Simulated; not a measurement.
# Sn3Ge: the cost of one run

Program: an electronic-structure code. Level of theory: DFT PBE, scalar-relativistic, plane waves, PAW. These are calculated values, not measurements.

## Step 1: The system as given

The structure is hexagonal, space group P6/mmm (No. 191). The conventional cell has a = 3.599 Å, b = 3.599 Å, c = 6.014 Å, α = 90.00°, β = 90.00°, γ = 120.00°. Sn (site symmetry -6m2) is surrounded by 6 Sn at 2.08 Å. Around Sn (site symmetry 6/mmm) lie 6 Sn at 2.08 Å. Ge (site symmetry 6/mmm) is surrounded by 2 Sn at 3.01 Å.

As a file:

```
Sn Ge
1.0
     3.59876    0.00000    0.00000
    -1.79938    3.11662    0.00000
     0.00000    0.00000    6.01351
Sn Ge
3 1
Direct
  0.33333 0.66667 0.00000
  0.66667 0.33333 0.00000
  0.00000 0.00000 0.00000
  0.00000 0.00000 0.50000
```

A structure generator made this guess: random cell by space group and Wyckoff sites (P6/mmm, No. 191). Lengths come from tabulated atomic sizes and are only a guess.

## Step 2: The guess as it stands, on a coarse mesh

The input, input.yaml:

```yaml
crystal:
  lattice:
    - [3.5987612, 0.0, 0.0]
    - [-1.7993806, 3.11661862, 0.0]
    - [0.0, 0.0, 6.01351323]
  atoms:
    - { symbol: Sn, position: [0.33333333, 0.66666667, 0.0] }
    - { symbol: Sn, position: [0.66666667, 0.33333333, 0.0] }
    - { symbol: Sn, position: [0.0, 0.0, 0.0] }
    - { symbol: Ge, position: [0.0, 0.0, 0.5] }
basis:
  ecutwfc: 420
kpoints:
  mp_grid: { grid: [6, 6, 4] }
hamiltonian:
  xc: pbe
scf:
  occupations: { method: gaussian, width: 0.1 }
  lower_state_search: "off"
output:
  forces: true
  stress: true
  eigenvalues: true
```

On the command line:

```console
dft run input.yaml --threads 1 --pin off --max-ram 2560MiB --backend cpu --events-out ev --progress --plain --runs-dir out
```

**Question.** How long does this run take on 1 thread of Intel Xeon at 2.50GHz (Skylake/Cascade Lake), shared host, and how much memory does it need?

About 8.9 s, with a peak of 0.38 GiB.
